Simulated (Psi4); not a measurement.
# DSD-PBEP86/def2-SVP (density fitting for correlation) run of C4F6 (SMILES FC1=C(F)C(F)(F)C1(F)F)

What is the vertical ionisation energy of C4F6 at DSD-PBEP86/def2-SVP (density fitting for correlation)? 

Program for the calculation: Psi4 1.11.

**1. The molecule**

The species is C4F6 (10 atoms), meant as a singlet with charge 0. As SMILES, `FC1=C(F)C(F)(F)C1(F)F`. Geometry: relaxed at PBE0-D4/def2-TZVP.

Bond lengths: F1–C2 1.301 Å, C2–C3 1.334 Å, C3–F4 1.301 Å, C3–C5 1.496 Å, C5–F6 1.340 Å, C5–F7 1.340 Å, C2–C8 1.496 Å, C5–C8 1.568 Å, C8–F9 1.340 Å, C8–F10 1.340 Å. Some angles: F1–C2–C3 135.0°, F1–C2–C8 130.6°, C3–C2–C8 94.5°, C2–C3–F4 135.0°, C2–C3–C5 94.5°, F4–C3–C5 130.6°, C3–C5–F6 116.5°, C3–C5–F7 116.5°, C3–C5–C8 85.5°, F6–C5–F7 107.6°.

**2. The energy at DSD-PBEP86/def2-SVP (density fitting for correlation)**

File calc.inp:

```
memory 2200 MB

molecule molecule1 {
  0 1
  F
  C 1 1.300958
  C 2 1.334268 1 134.97406
  F 3 1.300951 2 134.97424 1 -0.00045
  C 3 1.49636 4 130.55078 2 -179.99845
  F 5 1.340289 3 116.49619 4 64.37957
  F 5 1.340293 6 107.59813 3 132.92868
  C 2 1.496356 1 130.55089 3 -179.99437
  F 8 1.340299 2 116.49488 1 -64.37534
  F 8 1.340283 9 107.59815 2 -132.92858
  symmetry c1
  no_reorient
  no_com
}

set {
  puream true
  e_convergence 1e-09
  d_convergence 1e-08
  scf_type pk
  dft_radial_points 99
  dft_spherical_points 590
  num_frozen_docc 10
}

energy_value, wavefunction = energy('dsd-pbep86/def2-SVP', return_wfn=True)
```

The run is started by

```
psi4 -i calc.inp -o calc.out -n 1
```

calc.out:

```text
[...]
  Running in c1 symmetry.
[...]
  Nuclear repulsion =  597.085645377718492
[...]
  Multiplicity = 1
[...]
  Nalpha       = 39
  Nbeta        = 39
[...]
    Number of basis functions: 140
[...]
   @RKS iter   1:  -748.60667157857563   -2.93938e-02   3.75629e-03 DIIS/ADIIS
[...]
   @RKS iter  11:  -748.70800880937225   -3.63798e-12   3.53641e-09 DIIS
[...]
    Orbital Energies [Eh]
    ---------------------
    Doubly Occupied:
       1A    -25.813655     2A    -25.813517     3A    -25.782806
       4A    -25.782783     5A    -25.782708     6A    -25.782683
       7A    -11.091604     8A    -11.091310     9A    -11.023740
      10A    -11.022421    11A     -1.566297    12A     -1.552193
      13A     -1.551053    14A     -1.542933    15A     -1.490955
      16A     -1.480840    17A     -1.152374    18A     -0.900648
      19A     -0.888967    20A     -0.805110    21A     -0.795568
      22A     -0.775559    23A     -0.762271    24A     -0.736943
      25A     -0.727909    26A     -0.720848    27A     -0.695531
      28A     -0.674261    29A     -0.663178    30A     -0.658004
      31A     -0.648968    32A     -0.632936    33A     -0.613585
      34A     -0.599126    35A     -0.585693    36A     -0.570381
[...]
  @RKS Final Energy:  -748.70800880937225
   => Energetics <=
    Nuclear Repulsion Energy =            597.0856453777184925
    One-Electron Energy =               -2226.0243245736664903
    Two-Electron Energy =                 904.2470356543747130
    DFT Exchange-Correlation Energy =     -24.0163652677989461
    Empirical Dispersion Energy =           0.0000000000000000
    VV10 Nonlocal Energy =                  0.0000000000000000
    Total Energy =                       -748.7080088093722452
[...]
 Multipole Moments:
 ------------------------------------------------------------------------------------
     Multipole            Electronic (a.u.)      Nuclear  (a.u.)        Total (a.u.)
 ------------------------------------------------------------------------------------
 L = 1.  Multiply by 2.5417464519 to convert [e a0] to [Debye]
 Dipole X            :         -0.0000246            0.0000241           -0.0000006
 Dipole Y            :         -0.0095257           -0.3701964           -0.3797221
 Dipole Z            :         -0.0095135           -0.3705253           -0.3800387
 Magnitude           :                                                    0.5372321
[...]
```

Wall time 24 s (1 thread of Intel Xeon 6975P-C (Granite Rapids), shared host); peak memory 1.1 GiB.

**3. The doublet cation at the same level**

File run.py:

```python
import numpy as np
from ase.calculators.psi4 import Psi4
from ase import Atoms

a = Atoms(['F', 'C', 'C', 'F', 'C', 'F', 'F', 'C', 'F', 'F'], positions=[
    [-0.072120, -2.316230, 0.763630],
    [-0.087540, -1.109800, 0.277030],
    [-0.606330, -0.538520, -0.811440],
    [-1.305940, -0.957560, -1.825060],
    [-0.097240, 0.828870, -0.479530],
    [-1.021680, 1.768480, -0.236800],
    [0.801770, 1.353470, -1.323900],
    [0.512470, 0.157580, 0.799350],
    [0.026610, 0.614420, 1.961950],
    [1.849980, 0.199290, 0.874760],
])
calc = Psi4(atoms=a, method='dsd-pbep86', basis='def2-SVP', memory='2200MB', num_threads=1, charge=1, multiplicity=2, label='psi4-calc', reference='uks')
calc.psi4.set_options({'puream': True, 'e_convergence': 1e-09, 'd_convergence': 1e-08, 'scf_type': 'pk', 'dft_radial_points': 99, 'dft_spherical_points': 590, 'num_frozen_docc': 10, 'maxiter': 100})
a.calc = calc

print(f'energy: {a.get_potential_energy():.6f} eV')
```

The run is started by

```
python run.py
```

psi4-calc.dat:

```text
[...]
  Running in c1 symmetry.
[...]
  Nuclear repulsion =  597.085670725321961
[...]
  Multiplicity = 2
[...]
  Nalpha       = 39
  Nbeta        = 38
[...]
    Number of basis functions: 140
[...]
   @UKS iter   1:  -748.14419050502102    4.33088e-01   4.21054e-03 DIIS/ADIIS
[...]
   @UKS iter  14:  -748.28997597466173   -5.79803e-12   7.08041e-09 DIIS
[...]
   @S^2 Observed:                7.547900913E-01
[...]
    Orbital Energies [Eh]
    ---------------------
    Alpha Occupied:
       1A    -26.100681     2A    -26.100542     3A    -25.997948
       4A    -25.997923     5A    -25.997849     6A    -25.997823
       7A    -11.354085     8A    -11.352711     9A    -11.327706
      10A    -11.327414    11A     -1.835193    12A     -1.826351
      13A     -1.777439    14A     -1.758211    15A     -1.702843
      16A     -1.692197    17A     -1.461977    18A     -1.167837
      19A     -1.147395    20A     -1.049586    21A     -1.044241
      22A     -1.025446    23A     -1.009412    24A     -0.970626
      25A     -0.969890    26A     -0.958469    27A     -0.954059
      28A     -0.925531    29A     -0.915938    30A     -0.896265
      31A     -0.856035    32A     -0.839290    33A     -0.819758
      34A     -0.816365    35A     -0.807998    36A     -0.792451
[...]
  @UKS Final Energy:  -748.28997597466173
   => Energetics <=
    Nuclear Repulsion Energy =            597.0856707253219611
    One-Electron Energy =               -2207.1529390430005151
    Two-Electron Energy =                 885.6606596723544271
    DFT Exchange-Correlation Energy =     -23.8833673293376023
    Empirical Dispersion Energy =           0.0000000000000000
    VV10 Nonlocal Energy =                  0.0000000000000000
    Total Energy =                       -748.2899759746617292
[...]
 Multipole Moments:
 ------------------------------------------------------------------------------------
     Multipole            Electronic (a.u.)      Nuclear  (a.u.)        Total (a.u.)
 ------------------------------------------------------------------------------------
 L = 1.  Multiply by 2.5417464519 to convert [e a0] to [Debye]
 Dipole X            :         -0.4437223           -0.1947142           -0.6384366
 Dipole Y            :         -1.0541091           -0.4625295           -1.5166386
 Dipole Z            :         -0.3417776           -0.1499575           -0.4917351
 Magnitude           :                                                    1.7174392
[...]
```

Standard output:

```text
energy: -20384.412381 eV
```

Wall time 38 s (1 thread of Intel Xeon 6975P-C (Granite Rapids), shared host); peak memory 1.1 GiB.

**4. Summary of results**

Level: DSD-PBEP86/def2-SVP (density fitting for correlation), 10 core orbitals frozen.

```
                                                                quantity          value
                                              singlet C4F6: total energy  -749.53725 Eh
                         singlet C4F6: HOMO energy (SCF part's orbitals)      -11.21 eV
                         singlet C4F6: LUMO energy (SCF part's orbitals)        1.50 eV
                       singlet C4F6: HOMO–LUMO gap (SCF part's orbitals)       12.71 eV
                                            doublet cation: total energy  -749.11334 Eh
doublet cation: HOMO energy (SCF part's orbitals) (highest over α and β)      -19.09 eV
 doublet cation: LUMO energy (SCF part's orbitals) (lowest over α and β)      -11.53 eV
                                                    doublet cation: ⟨S²⟩          0.755
                      vertical ionisation energy (to the doublet cation)      11.535 eV
```

Removing an electron at fixed nuclei costs 11.53 eV (1113 kJ/mol). −ε(HOMO) before ionisation, 11.21 eV, is 0.33 eV below this ionisation energy.
